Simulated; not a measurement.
# Hf3Te2: a trial structure relaxed

The task: take a trial cell of Hf3Te2 to zero force and stress.

Program: an electronic-structure code. Level of theory: DFT PBE, scalar-relativistic, plane waves, PAW. These are calculated values, not measurements.

## Step 1: Starting point

It takes space group P-3m1 (No. 164, trigonal). The conventional cell has a = 4.803 Å, b = 4.803 Å, c = 7.593 Å, α = 90.00°, β = 90.00°, γ = 120.00°. Hf (site symmetry 3m) is surrounded by 4 Te at 2.96 to 3.00 Å. Around Hf (site symmetry -3m) lie 6 Te at 3.30 Å. Around Te (site symmetry 3m) lie 7 Hf at 2.96 to 3.30 Å.

As a file:

```
Hf Te
1.0
     4.80291    0.00000    0.00000
    -2.40145    4.15944    0.00000
     0.00000    0.00000    7.59325
Hf Te
3 2
Cartesian
  0.0000 2.7730 4.7837
  2.4015 1.3865 2.8095
  0.0000 0.0000 0.0000
  0.0000 2.7730 1.7844
  2.4015 1.3865 5.8088
```

The cell is invented: species swapped into a database cell of Mg3Sb2 (P-3m1, No. 164), with Hf on the Mg sites and Te on the Sb sites. Its size is a rough estimate.

## Step 2: Probe: one point on a coarse mesh

Input file input.yaml:

```yaml
crystal:
  lattice:
    - [4.80290753, 0.0, 0.0]
    - [-2.40145377, 4.15943993, 0.0]
    - [0.0, 0.0, 7.59324811]
  atoms:
    - { symbol: Hf, position: [0.33333333, 0.66666667, 0.63] }
    - { symbol: Hf, position: [0.66666667, 0.33333333, 0.37] }
    - { symbol: Hf, position: [0.0, 0.0, 0.0] }
    - { symbol: Te, position: [0.33333333, 0.66666667, 0.235] }
    - { symbol: Te, position: [0.66666667, 0.33333333, 0.765] }
basis:
  ecutwfc: 420
kpoints:
  mp_grid: { grid: [6, 6, 2] }
hamiltonian:
  xc: pbe
scf:
  occupations: { method: gaussian, width: 0.1 }
  lower_state_search: "off"
output:
  forces: true
  stress: true
  eigenvalues: true
```

Started as:

```bash
$ dft run input.yaml --threads 1 --pin off --max-ram 2560MiB --backend cpu --events-out ev --progress --plain --runs-dir out
```

What it wrote, shortened:

```text
[...]
SCF converged after 7 iterations
Free energy (F): -61122.699874 eV
[...]
E sigma→0 (E₀):  -61122.686468 eV
Entropy (-TS):   -0.026812 eV (-5.362 meV/atom)
Fermi energy:    13.111274 eV
[...]
--- Forces (eV/Å), atoms counted from 1 ---
  atom   1  Hf     0.00000000     0.00000000    -0.08072102
  atom   2  Hf    -0.00000000     0.00000000     0.08072102
  atom   3  Hf     0.00000000     0.00000000     0.00000000
  atom   4  Te    -0.00000000    -0.00000000    -0.05524478
  atom   5  Te     0.00000000     0.00000000     0.05524478
[...]
--- Stress (GPa, compression-positive) ---
       -9.882460      -0.000000      -0.000000
       -0.000000      -9.882460      -0.000000
       -0.000000      -0.000000     -11.849611
  P = ⅓ Tr σ = -10.5382 GPa (-105.382 kbar)
--- Band table (eV; the first three rows and the last of 14) ---
[...]
```

Run time: 7.7 s. Hardware: 1 thread of Arm Neoverse V1, shared host; peak memory 0.46 GiB.

The probe gives pressure -10.5 GPa, largest force 0.08 eV/Å, gap on this mesh none (metal). A guess like this is first relaxed loosely on the coarse mesh.

## Step 3: A loose first relaxation

Changes to input.yaml since step 2:

```diff
@@ -24 +24,6 @@
   eigenvalues: true
+relax:
+  adjacent_minimum: "off"
+  f_tol: 0.04
+  max_steps: 70
+  cell: { stress_tol: 0.4 }
```

Started as:

```bash
$ dft run input.yaml --threads 1 --pin off --max-ram 2560MiB --backend cpu --events-out ev --progress --plain --runs-dir out
```

What it wrote:

```text
Warning: RAYON_NUM_THREADS=1 ignored (pool sized by the plan → 1); use --threads N
Engine: dft, aarch64-unknown-linux-gnu
Pseudopotentials: kind: paw
Pseudopotential: Hf, paw, valence charge 26, recommended cutoff 420 eV (normal), Hf.paw
Pseudopotential: Te, paw, valence charge 16, recommended cutoff 420 eV (normal), Te.paw
Functional definition: PBE
  parameter kappa = 0.804
  parameter beta = 0.06672455060314922
  exchange = pbe_x(kappa = kappa, mu = beta*pi^2/3)
  correlation = pbe_c(beta = beta)
Crystal: 5 atoms, lattice volume = 151.693 Å³
Basis set: ecut = 420 eV, 2941 PW (Γ), exchange–correlation on 72×72×108 points (8 copies of the dense FFT grid, shifted against one another)
Bands: 66, of which v1, the nominal top of the filled ones, is band 55 counted from 1 (54 counted from 0)
Symmetry: 12 space group operations
Space group: P-3m1 (ITA 164), of the structure as read, at distance tolerance 5.3e-5 Å
k-points: 14 of 72
Non-local potential: Hf, projectors of the file, l = 0: 3, l = 1: 2, l = 2: 2, l = 3: 3
Non-local potential: Te, projectors of the file, l = 0: 2, l = 1: 2, l = 2: 2, l = 3: 2
PAW form: soft (Blöchl's): semilocal exchange-correlation on the pseudo side does not see the compensation charge
PAW one-centre angular grid: Hf, 590 points (default); XC on 64 Gauss nodes
PAW one-centre angular grid: Te, 590 points (default); XC on 64 Gauss nodes
Initial density: superposition of atomic densities (neutral atoms: chi_scale 0, normalization atom), corrected by the library's trained network
Initial wavefunctions: pseudopotential atomic-orbital guess
Functional: x = pbe(κ = 0.804, μ = 0.2195149727645171), c = pbe(β = 0.06672455060314922)
SCF iter   1: F=—  HF=-61122.705662 eV  |F-HF|=—  |Δ(HF+E_count)|=         —  Δρ=4.23e-3  dr2=7.31e-2  ethr=1.77e-3  ⟨swp⟩=6.0  Hψ=3039  notcnv=0
preconditioner: auto → LDOS  [metal: Δε(μ)=0.073 eV  Ē_g=11.554 eV  σ=0.100 eV  W_gap=0.39  n_scr=36 (ndim 8)  ℏωp=24.5 eV  f_vac=0.019  D(μ)=5.10/eV (n_scr^D=34)  β→1.0]
SCF iter   2: F=—  HF=-61122.701063 eV  |F-HF|=—  |Δ(HF+E_count)|=   4.60e-3  Δρ=1.58e-3  dr2=1.16e-2  ethr=6.65e-5  ⟨swp⟩=2.1  Hψ=1325  notcnv=0  defer=3
SCF iter   3: F=—  HF=-61122.700090 eV  |F-HF|=—  |Δ(HF+E_count)|=   9.74e-4  Δρ=6.09e-4  dr2=1.03e-3  ethr=1.06e-5  ⟨swp⟩=2.0  Hψ=1626  notcnv=0  defer=3
SCF iter   4: F=—  HF=-61122.699836 eV  |F-HF|=—  |Δ(HF+E_count)|=   2.53e-4  Δρ=1.39e-4  dr2=3.46e-5  ethr=9.35e-7  ⟨swp⟩=2.0  Hψ=1622  notcnv=0  defer=3
SCF iter   5: F=—  HF=-61122.699879 eV  |F-HF|=—  |Δ(HF+E_count)|=   4.24e-5  Δρ=7.40e-5  dr2=8.95e-6  ethr=3.14e-8  ⟨swp⟩=2.0  Hψ=1670  notcnv=0  defer=3
SCF iter   6: F=—  HF=-61122.699874 eV  |F-HF|=—  |Δ(HF+E_count)|=   4.49e-6  Δρ=2.08e-5  dr2=7.88e-7  ethr=8.14e-9  ⟨swp⟩=2.0  Hψ=1662  notcnv=0  defer=3
SCF iter   7: F=-61122.699874 eV  HF=-61122.699874 eV  |F-HF|=1.52e-8  |Δ(HF+E_count)|=   2.71e-7  Δρ=5.22e-6  dr2=5.33e-8  ethr=9.09e-11  ⟨swp⟩=10.0  Hψ=3987  notcnv=0
SCF 1 converged in 7 iterations: F = -61122.699874 eV  dr2 = 5.33e-8
relax step   1: F+E_penalty+E_count = -61122.69987432 eV  Δ(F+E_penalty+E_count) = +0.000e0 eV  max|allowed force component| = 8.072e-2 eV/Å  Δτ_max = 0.0000 Å  P = -10.538 GPa  Ω = 151.693 Å³  (7 SCF iters, dr2 threshold 1.00e-7 eV, accepted)
Crystal: 5 atoms, lattice volume = 133.189 Å³
Basis set: ecut = 420 eV, 2635 PW (Γ), exchange–correlation on 72×72×108 points (8 copies of the dense FFT grid, shifted against one another)
Initial density: handed on by an earlier stage of this run
Initial wavefunctions: those handed on with the density
iter 1 solved again at ethr=1.09e-3 eV; its pass at ethr=3.10e-3 eV (dr2=1.20e0 eV) is discarded
SCF iter   1: F=—  HF=-61123.804117 eV  |F-HF|=—  |Δ(HF+E_count)|=         —  Δρ=1.28e-2  dr2=1.20e0  ethr=1.09e-3  ⟨swp⟩=1.1  Hψ=4086  notcnv=0
preconditioner: auto → Resta (q_TF=auto, 2.643 Å⁻¹)  ε∞=5.9  [insulator: Δε(μ)=0.103 eV  Ē_g=11.783 eV  σ=0.100 eV  W_gap=0.51  n_scr=36 (ndim 8)  ℏωp=26.1 eV  f_vac=0.009  D(μ)=3.18/eV (n_scr^D=22)  ε∞_Penn≈5.9]
SCF iter   2: F=—  HF=-61123.658283 eV  |F-HF|=—  |Δ(HF+E_count)|=   1.46e-1  Δρ=5.41e-3  dr2=1.46e-1  ethr=1.09e-3  ⟨swp⟩=2.4  Hψ=1159  notcnv=0
preconditioner: auto → Kerker (q_TF=auto, 2.643 Å⁻¹)  [metal: Δε(μ)=0.074 eV  Ē_g=11.732 eV  σ=0.100 eV  W_gap=0.38  n_scr=36 (ndim 8)  ℏωp=26.1 eV  f_vac=0.009  D(μ)=3.99/eV (n_scr^D=22)]
SCF iter   3: F=—  HF=-61123.634591 eV  |F-HF|=—  |Δ(HF+E_count)|=   2.37e-2  Δρ=1.55e-3  dr2=8.51e-3  ethr=1.33e-4  ⟨swp⟩=2.0  Hψ=1174  notcnv=0  defer=7
SCF iter   4: F=—  HF=-61123.633704 eV  |F-HF|=—  |Δ(HF+E_count)|=   8.86e-4  Δρ=9.38e-4  dr2=1.97e-3  ethr=7.74e-6  ⟨swp⟩=2.0  Hψ=1681  notcnv=0  defer=7
SCF iter   5: F=—  HF=-61123.632556 eV  |F-HF|=—  |Δ(HF+E_count)|=   1.15e-3  Δρ=3.24e-4  dr2=2.58e-4  ethr=1.79e-6  ⟨swp⟩=2.0  Hψ=1446  notcnv=0  defer=7
SCF iter   6: F=—  HF=-61123.632481 eV  |F-HF|=—  |Δ(HF+E_count)|=   7.48e-5  Δρ=1.31e-4  dr2=8.00e-5  ethr=2.34e-7  ⟨swp⟩=2.0  Hψ=1039  notcnv=0  defer=7
SCF iter   7: F=—  HF=-61123.632473 eV  |F-HF|=—  |Δ(HF+E_count)|=   8.45e-6  Δρ=6.56e-5  dr2=1.29e-5  ethr=7.27e-8  ⟨swp⟩=2.0  Hψ=1512  notcnv=0  defer=7
SCF iter   8: F=—  HF=-61123.632467 eV  |F-HF|=—  |Δ(HF+E_count)|=   5.05e-6  Δρ=3.65e-5  dr2=3.83e-6  ethr=1.17e-8  ⟨swp⟩=2.0  Hψ=1672  notcnv=0  defer=7
SCF iter   9: F=-61123.632466 eV  HF=-61123.632466 eV  |F-HF|=5.52e-8  |Δ(HF+E_count)|=   1.06e-6  Δρ=1.31e-5  dr2=3.80e-7  ethr=4.55e-10  ⟨swp⟩=7.4  Hψ=4430  notcnv=0
SCF 2 converged in 9 iterations: F = -61123.632466 eV  dr2 = 3.80e-7
relax step   2: F+E_penalty+E_count = -61123.63246636 eV  Δ(F+E_penalty+E_count) = -9.326e-1 eV  max|allowed force component| = 7.197e-1 eV/Å  Δτ_max = 0.0282 Å  P = -4.539 GPa  Ω = 133.189 Å³  energy of the carried Pulay correction = +3.111e-3 eV  (9 SCF iters, dr2 threshold 5.00e-7 eV, accepted)
Crystal: 5 atoms, lattice volume = 121.750 Å³
Basis set: ecut = 420 eV, 2393 PW (Γ), exchange–correlation on 72×72×108 points (8 copies of the dense FFT grid, shifted against one another)
iter 1 solved again at ethr=2.36e-4 eV; its pass at ethr=3.10e-3 eV (dr2=2.60e-1 eV) is discarded
SCF iter   1: F=—  HF=-61124.065494 eV  |F-HF|=—  |Δ(HF+E_count)|=         —  Δρ=1.07e-2  dr2=2.61e-1  ethr=2.36e-4  ⟨swp⟩=2.0  Hψ=4475  notcnv=0
preconditioner: auto → Kerker (q_TF=auto, 2.683 Å⁻¹)  [metal: Δε(μ)=0.058 eV  Ē_g=11.900 eV  σ=0.100 eV  W_gap=0.30  n_scr=34 (ndim 8)  ℏωp=27.3 eV  f_vac=0.009  D(μ)=3.77/eV (n_scr^D=22)]
SCF iter   2: F=—  HF=-61124.016970 eV  |F-HF|=—  |Δ(HF+E_count)|=   4.85e-2  Δρ=6.01e-3  dr2=9.09e-2  ethr=2.36e-4  ⟨swp⟩=2.0  Hψ=1077  notcnv=0
SCF iter   3: F=—  HF=-61123.998664 eV  |F-HF|=—  |Δ(HF+E_count)|=   1.83e-2  Δρ=1.62e-3  dr2=3.72e-3  ethr=8.26e-5  ⟨swp⟩=2.1  Hψ=1805  notcnv=0
SCF iter   4: F=—  HF=-61123.993605 eV  |F-HF|=—  |Δ(HF+E_count)|=   5.06e-3  Δρ=8.89e-4  dr2=1.42e-3  ethr=3.38e-6  ⟨swp⟩=3.0  Hψ=1730  notcnv=0
SCF iter   5: F=—  HF=-61123.993379 eV  |F-HF|=—  |Δ(HF+E_count)|=   2.26e-4  Δρ=3.31e-4  dr2=2.52e-4  ethr=1.29e-6  ⟨swp⟩=2.0  Hψ=1057  notcnv=0
SCF iter   6: F=—  HF=-61123.993310 eV  |F-HF|=—  |Δ(HF+E_count)|=   6.85e-5  Δρ=1.23e-4  dr2=2.84e-5  ethr=2.29e-7  ⟨swp⟩=2.0  Hψ=1697  notcnv=0
SCF iter   7: F=—  HF=-61123.993309 eV  |F-HF|=—  |Δ(HF+E_count)|=   1.23e-6  Δρ=8.48e-5  dr2=2.55e-5  ethr=2.58e-8  ⟨swp⟩=2.3  Hψ=1726  notcnv=0
SCF iter   8: F=—  HF=-61123.993298 eV  |F-HF|=—  |Δ(HF+E_count)|=   1.12e-5  Δρ=2.81e-5  dr2=2.05e-6  ethr=2.31e-8  ⟨swp⟩=2.0  Hψ=1688  notcnv=0
SCF iter   9: F=-61123.993297 eV  HF=-61123.993298 eV  |F-HF|=3.91e-7  |Δ(HF+E_count)|=   6.78e-8  Δρ=1.14e-5  dr2=3.99e-7  ethr=4.55e-10  ⟨swp⟩=6.9  Hψ=4593  notcnv=0
SCF 3 converged in 9 iterations: F = -61123.993297 eV  dr2 = 3.99e-7
relax step   3: F+E_penalty+E_count = -61123.99329739 eV  Δ(F+E_penalty+E_count) = -3.608e-1 eV  max|allowed force component| = 4.457e-1 eV/Å  Δτ_max = 0.1347 Å  P = +1.084 GPa  Ω = 121.750 Å³  energy of the carried Pulay correction = +5.245e-3 eV  (9 SCF iters, dr2 threshold 5.00e-7 eV, accepted)
[... 12 lines left out ...]
relax step   4: F+E_penalty+E_count = -61124.07087740 eV  Δ(F+E_penalty+E_count) = -7.758e-2 eV  max|allowed force component| = 1.823e-1 eV/Å  Δτ_max = 0.0985 Å  P = +1.111 GPa  Ω = 120.701 Å³  energy of the carried Pulay correction = +5.450e-3 eV  (7 SCF iters, dr2 threshold 5.00e-7 eV, accepted)
[... 12 lines left out ...]
relax step   5: F+E_penalty+E_count = -61124.08066878 eV  Δ(F+E_penalty+E_count) = -9.791e-3 eV  max|allowed force component| = 1.169e-1 eV/Å  Δτ_max = 0.0697 Å  P = -0.081 GPa  Ω = 121.843 Å³  energy of the carried Pulay correction = +5.227e-3 eV  (7 SCF iters, dr2 threshold 5.00e-7 eV, accepted)
[... 11 lines left out ...]
relax step   6: F+E_penalty+E_count = -61124.08279550 eV  Δ(F+E_penalty+E_count) = -2.127e-3 eV  max|allowed force component| = 1.609e-2 eV/Å  Δτ_max = 0.0194 Å  P = -0.036 GPa  Ω = 121.809 Å³  energy of the carried Pulay correction = +5.234e-3 eV  (6 SCF iters, dr2 threshold 5.00e-7 eV, accepted)
Basis set: ecut = 420 eV, 2403 PW (Γ), exchange–correlation on 64×64×90 points (8 copies of the dense FFT grid, shifted against one another)
Initial wavefunctions: pseudopotential atomic-orbital guess (no wavefunctions were taken with the density)
iter 1 solved again at ethr=4.19e-8 eV; its pass at ethr=3.10e-3 eV (dr2=4.61e-5 eV) is discarded
SCF iter   1: F=—  HF=-61124.078916 eV  |F-HF|=—  |Δ(HF+E_count)|=         —  Δρ=1.45e-4  dr2=3.27e-6  ethr=4.19e-8  ⟨swp⟩=4.0  Hψ=5951  notcnv=0
preconditioner: auto → LDOS  [insulator: Δε(μ)=0.099 eV  Ē_g=11.920 eV  σ=0.100 eV  W_gap=0.52  n_scr=34 (ndim 8)  ℏωp=27.3 eV  f_vac=0.013  D(μ)=3.41/eV (n_scr^D=22)  ε∞_Penn≈6.3  β→1.0]
SCF iter   2: F=—  HF=-61124.078949 eV  |F-HF|=—  |Δ(HF+E_count)|=   3.33e-5  Δρ=1.44e-4  dr2=1.80e-5  ethr=2.97e-9  ⟨swp⟩=3.4  Hψ=2146  notcnv=0
SCF iter   3: F=—  HF=-61124.078909 eV  |F-HF|=—  |Δ(HF+E_count)|=   4.06e-5  Δρ=4.27e-5  dr2=1.81e-6  ethr=2.97e-9  ⟨swp⟩=3.1  Hψ=2149  notcnv=0
SCF iter   4: F=—  HF=-61124.078907 eV  |F-HF|=—  |Δ(HF+E_count)|=   1.76e-6  Δρ=4.39e-6  dr2=2.26e-8  ethr=1.64e-9  ⟨swp⟩=2.0  Hψ=1698  notcnv=0
SCF iter   5: F=-61124.078907 eV  HF=-61124.078907 eV  |F-HF|=1.46e-11  |Δ(HF+E_count)|=   1.18e-8  Δρ=1.17e-6  dr2=1.05e-9  ethr=2.91e-12  ⟨swp⟩=5.0  Hψ=4717  notcnv=0
SCF 7 converged in 5 iterations: F = -61124.078907 eV  dr2 = 1.05e-9
relax step   7: F+E_penalty+E_count = -61124.07890675 eV  Δ(F+E_penalty+E_count) = +3.889e-3 eV  max|allowed force component| = 1.505e-2 eV/Å  Δτ_max = 0.0000 Å  P = -0.047 GPa  Ω = 121.809 Å³  stress off target by 5.21e-2 GPa  SCF on the basis re-selected at this cell (its energy is not comparable with the rows above)  (5 SCF iters)
basis re-selected at this cell: Δ(F+E_penalty+E_count) = +3.889e-3 eV, ΔP = -0.011 GPa vs the last step (what re-selecting the basis moved, of the pressure what is left beyond the Pulay correction that the steps carried, after the strain that the cell walked since its last selection, with what the two solves' SCF thresholds leave and, on support functions, any second-order correction that the steps lacked; it is no measure of the basis error at this ecutwfc). The dense FFT grid was sized anew with the basis: this SCF ran on 32×32×45 points, the steps before it on 36×36×54, so part of this shift can come from that change (see relax.cell in the input reference). This SCF's stress stands 5.21e-2 GPa from its target on what of the cell is left free (relax.cell.stress_tol is 4.00e-1 GPa) and its largest allowed force component is 1.51e-2 eV/Å (relax.f_tol is 4.00e-2 eV/Å): within both
SCF converged after 5 iterations
Free energy (F): -61124.078907 eV
Harris-Foulkes:  -61124.078907 eV  (|F-HF|=1.46e-11)
Internal energy: -61124.061876 eV  (E = F + TS)
E sigma→0 (E₀):  -61124.070391 eV
Entropy (-TS):   -0.017031 eV (-3.406 meV/atom)
Fermi energy:    17.012385 eV
--- Per-component energies (eV) ---
  E_band       = -474.957482
  E_kinetic    = 1636.242343
  E_local      = -19051.991811  (includes V_loc(G=0)·N_el)
  E_nonlocal   = -4354.512512
  E_hartree    = 9394.440398
  E_xc         = -1148.499152
  E_vxc        = -1007.488175  (∫ρ·V_xc dr)
  E_paw        = -30106.173693  (= ΣΔE_a)
  E_vpaw       = 3513.910950  (= ΣTr[D̂ρ^β])
  E_aug_tail   = -0.000371  (compensation charges beyond the density's cutoff)
  E_ewald      = -17493.567078
  E_smearing   = -0.017031  (= −TS)
  E_closure    = 0.000000  (closes the sum)
  Σ components = -61124.078907   (vs F -61124.078907, Δ=0.00e0)
--- Forces (eV/Å), atoms counted from 1 ---
  atom   1  Hf     0.00000000     0.00000000    -0.01505281
  atom   2  Hf    -0.00000000    -0.00000000     0.01505281
  atom   3  Hf    -0.00000000     0.00000000     0.00000000
  atom   4  Te    -0.00000000    -0.00000000    -0.00270267
  atom   5  Te     0.00000000     0.00000000     0.00270267
  max |Σ_I F_I| component: 2.46e-18 eV/Å
--- Stress (GPa, compression-positive) ---
       -0.052069      -0.000000      -0.000000
       -0.000000      -0.052069       0.000000
       -0.000000       0.000000      -0.035431
  P = ⅓ Tr σ = -0.0465 GPa (-0.465 kbar)
--- Band table (eV; the first three rows and the last of 14) ---
  k-point 0: bands = ["-45.9012", "-45.4134", "-45.3963", "-21.0508", "-21.0508", "-21.0476", "-21.0476", "-21.0335", "-21.0331", "-21.0200", "-21.0200", "-21.0132", "-21.0132", "-14.5744", "-14.5711", "-14.5711", "-14.1657", "-14.1657", "-14.1165", "-14.0536", "-14.0536", "-14.0049", "3.1015", "4.0182", "4.1018", "4.1018", "4.1211", "4.1211", "4.1320", "4.1357", "4.4705", "4.5839", "4.5918", "4.5932", "4.6065", "4.6065", "4.6138", "4.6138", "4.6160", "4.6173", "4.6214", "4.6214", "4.6273", "4.6273", "4.8800", "10.5704", "11.7487", "11.7487", "12.8839", "12.8839", "14.0336", "15.1875", "15.1875", "16.2388", "16.3743", "17.6995", "18.0319", "18.0319", "18.0756", "18.0756", "19.3802", "19.3802", "19.4035", "19.4035", "19.7679", "20.4155"]
  k-point 1: bands = ["-45.9012", "-45.4135", "-45.3962", "-21.0516", "-21.0516", "-21.0468", "-21.0468", "-21.0364", "-21.0308", "-21.0202", "-21.0202", "-21.0131", "-21.0131", "-14.5737", "-14.5713", "-14.5713", "-14.1634", "-14.1634", "-14.1062", "-14.0556", "-14.0556", "-14.0152", "3.4221", "3.9501", "4.1018", "4.1018", "4.1211", "4.1211", "4.1320", "4.1347", "4.2729", "4.5839", "4.5906", "4.5932", "4.6058", "4.6058", "4.6117", "4.6149", "4.6149", "4.6216", "4.6216", "4.6218", "4.6272", "4.6272", "4.7779", "10.8652", "11.5275", "11.5275", "12.4303", "13.1645", "13.1645", "15.8069", "15.8069", "16.6150", "16.7406", "16.7406", "17.6761", "17.6761", "17.7113", "18.5030", "20.0907", "20.0907", "20.3148", "21.2091", "21.2091", "21.3137"]
  k-point 2: bands = ["-45.9012", "-45.4124", "-45.3972", "-21.0506", "-21.0498", "-21.0473", "-21.0469", "-21.0333", "-21.0331", "-21.0199", "-21.0196", "-21.0137", "-21.0131", "-14.5788", "-14.5742", "-14.5736", "-14.1714", "-14.1686", "-14.1286", "-14.0517", "-14.0436", "-14.0026", "3.2865", "4.0294", "4.1019", "4.1020", "4.1215", "4.1233", "4.1312", "4.1363", "4.4707", "4.5833", "4.5911", "4.5914", "4.6059", "4.6069", "4.6079", "4.6132", "4.6137", "4.6186", "4.6215", "4.6255", "4.6286", "4.6301", "4.8402", "10.8054", "11.5359", "11.8639", "12.1368", "12.8381", "13.8870", "15.4179", "15.4685", "16.2862", "16.8383", "17.4441", "17.5155", "17.9398", "18.1857", "18.1989", "19.0974", "19.1973", "19.6855", "19.7256", "20.3391", "21.1799"]
  k-point 13: bands = ["-45.9010", "-45.4047", "-45.4047", "-21.0478", "-21.0469", "-21.0462", "-21.0462", "-21.0333", "-21.0333", "-21.0194", "-21.0163", "-21.0163", "-21.0132", "-14.5929", "-14.5929", "-14.5743", "-14.1834", "-14.1775", "-14.1775", "-14.0450", "-14.0027", "-14.0027", "4.0807", "4.0807", "4.0817", "4.1052", "4.1052", "4.1282", "4.1420", "4.3510", "4.3510", "4.5714", "4.5714", "4.5840", "4.5840", "4.6056", "4.6099", "4.6099", "4.6104", "4.6223", "4.6311", "4.6311", "4.6341", "4.6975", "4.6975", "10.5659", "10.5844", "10.5844", "12.8181", "13.1623", "13.1623", "15.8576", "16.1903", "16.1903", "16.6104", "16.6282", "17.7577", "17.7577", "18.0137", "19.1795", "19.1795", "20.2932", "20.2932", "20.4777", "20.4777", "21.5552"]
--- Relaxed structure (6 steps of the walk, 6 accepted, 1 SCFs on fresh bases) ---
  F+E_penalty+E_count = -61124.07890675 eV   max|allowed force component| = 1.505e-2 eV/Å   (the final SCF, on the basis selected at the relaxed cell)
  cell:  # Å, volume = 121.8086 Å³
    - [4.643155443349003, 2.790733386545208e-9, -5.358718311972125e-17]
    - [-2.3215777240913478, 4.021090566264868, 2.6793591531967537e-17]
    - [-8.47196775181629e-17, -1.0184023011607343e-25, 6.5241057278587995]
  atoms:
    - { symbol: Hf, position: [0.3333333333333334, 0.6666666666666667, 0.6484038885783456] }
    - { symbol: Hf, position: [0.6666666666666667, 0.33333333333333337, 0.3515961114216543] }
    - { symbol: Hf, position: [-3.7573362352874234e-35, 1.5742893084956503e-34, 4.569121016057006e-19] }
    - { symbol: Te, position: [0.3333333333333334, 0.6666666666666667, 0.19793937147043258] }
    - { symbol: Te, position: [0.6666666666666667, 0.33333333333333337, 0.8020606285295672] }
```

It took 72 s on 1 thread of Arm Neoverse V1, shared host; peak memory 0.48 GiB.

Step by step:

| step | E - E(step 1) (eV/cell) | largest force component (eV/Å) | pressure (GPa) | volume (Å³) |
| --- | --- | --- | --- | --- |
| 1 | 0.0000 | 0.0807 | -10.54 | 151.69 |
| 2 | -0.9326 | 0.7197 | -4.54 | 133.19 |
| 3 | -1.2934 | 0.4457 | 1.08 | 121.75 |
| 4 | -1.3710 | 0.1823 | 1.11 | 120.70 |
| 5 | -1.3808 | 0.1169 | -0.08 | 121.84 |
| 6 | -1.3829 | 0.0161 | -0.04 | 121.81 |
| 7 | -1.3790 | 0.0151 | -0.05 | 121.81 |

Step 1 is the start. Step 7 repeats the geometry before it on a plane-wave basis chosen anew for that cell, so its energy need not be comparable with the rows above.

|  | before | after | change |
| --- | --- | --- | --- |
| a (Å) | 4.803 | 4.643 | -3.3 % |
| b (Å) | 4.803 | 4.643 | -3.3 % |
| c (Å) | 7.593 | 6.524 | -14.1 % |
| volume (Å³/atom) | 30.34 | 24.36 | -19.7 % |
| shortest distance (Å) | 2.956 | 2.862 | -3.2 % |
| space group (0.01 Å) | P-3m1 | P-3m1 | same |

The run keeps the 12 symmetry operations of the start, so it could not have lowered the symmetry.

(Continued in part 2 of 4.)
